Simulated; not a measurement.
# WC4: a trial structure relaxed

The task: take a trial cell of WC4 to zero force and stress.

Method: DFT PBE, scalar-relativistic, plane waves, PAW.

## 1. The starting structure

It takes space group P6/mmm (No. 191, hexagonal). The conventional cell has a = 3.351 Å, b = 3.351 Å, c = 7.863 Å, α = 90.00°, β = 90.00°, γ = 120.00°. W (site symmetry 6/mmm) is surrounded by 2 C at 1.75 Å. C (site symmetry -6m2) is surrounded by 3 C at 1.93 Å. Around C (site symmetry 6mm) lie 1 W at 1.75 Å.

As a file:

```cif
data_structure
_symmetry_space_group_name_H-M 'P6/mmm'
_symmetry_Int_Tables_number 191
_cell_length_a 3.3514
_cell_length_b 3.3514
_cell_length_c 7.8630
_cell_angle_alpha 90.000
_cell_angle_beta 90.000
_cell_angle_gamma 120.000
_cell_volume 76.49
loop_
_atom_site_label
_atom_site_type_symbol
_atom_site_symmetry_multiplicity
_atom_site_Wyckoff_symbol
_atom_site_fract_x
_atom_site_fract_y
_atom_site_fract_z
_atom_site_occupancy
W1 W 1 b 0.00000 0.00000 0.50000 1
C1 C 2 c 0.33333 0.66667 0.00000 1
C2 C 2 e 0.00000 0.00000 0.27803 1
```

The cell is invented: random cell by space group and Wyckoff sites (P6/mmm, No. 191). Lengths come from tabulated atomic sizes and are only a guess.

## 2. A first look at the guess

input.yaml

```yaml
crystal:
  lattice:
    - [3.35143211, 0.0, 0.0]
    - [-1.67571606, 2.90242535, 0.0]
    - [0.0, 0.0, 7.86297181]
  atoms:
    - { symbol: W, position: [0.0, 0.0, 0.5] }
    - { symbol: C, position: [0.33333333, 0.66666667, 0.0] }
    - { symbol: C, position: [0.66666667, 0.33333333, 0.0] }
    - { symbol: C, position: [0.0, 0.0, 0.27803468] }
    - { symbol: C, position: [0.0, 0.0, 0.72196532] }
basis:
  ecutwfc: 420
kpoints:
  mp_grid: { grid: [6, 6, 2] }
hamiltonian:
  xc: pbe
scf:
  occupations: { method: gaussian, width: 0.1 }
  lower_state_search: "off"
output:
  forces: true
  stress: true
  eigenvalues: true
```

On the command line:

```
> dft run input.yaml --threads 1 --pin off --max-ram 2560MiB --backend cpu --events-out ev --progress --plain --runs-dir out
```

The log of the run, shortened:

```text
Warning: RAYON_NUM_THREADS=1 ignored (pool sized by the plan → 1); use --threads N
[...]
Pseudopotentials: kind: paw
Pseudopotential: W, paw, valence charge 14, recommended cutoff 420 eV (normal), W.paw
Pseudopotential: C, paw, valence charge 4, recommended cutoff 420 eV (normal), C.paw
Functional definition: PBE
[...]
Crystal: 5 atoms, lattice volume = 76.485 Å³
Basis set: ecut = 420 eV, 1515 PW (Γ), exchange–correlation on 48×48×108 points (8 copies of the dense FFT grid, shifted against one another)
Bands: 20, of which v1, the nominal top of the filled ones, is band 15 counted from 1 (14 counted from 0)
Symmetry: 24 space group operations
Space group: P6/mmm (ITA 191), of the structure as read, at distance tolerance 4.2e-5 Å
[...]
Fermi energy:    5.969971 eV
[...]
--- Forces (eV/Å), atoms counted from 1 ---
  atom   1  W      0.00000000    -0.00000000     0.00000000
  atom   2  C     -0.00000000     0.00000000     0.00000000
  atom   3  C      0.00000000    -0.00000000    -0.00000000
  atom   4  C     -0.00000000     0.00000000    -4.51870550
  atom   5  C      0.00000000     0.00000000     4.51870550
[...]
--- Stress (GPa, compression-positive) ---
      -39.638477       0.000000      -0.000000
        0.000000     -39.638477      -0.000000
       -0.000000       0.000000      35.153680
  P = ⅓ Tr σ = -14.7078 GPa (-147.078 kbar)
--- Band table (eV; the first three rows and the last of 14) ---
  k-point 0: bands = ["-67.6044", "-32.5190", "-31.7720", "-31.7720", "-7.7782", "-5.1569", "-2.7350", "1.8798", "3.1555", "3.4127", "3.4127", "4.0093", "4.0444", "4.0444", "4.0944", "6.2742", "6.2742", "7.1012", "7.1012", "8.4278"]
[...]
```

Wall time 1.2 s (1 thread of Arm Neoverse V2, shared host); peak memory 0.31 GiB.

The probe gives pressure -14.7 GPa, largest force 4.52 eV/Å, gap on this mesh none (metal). A cheap, loose relaxation comes first.

(Continued in part 2 of 3.)
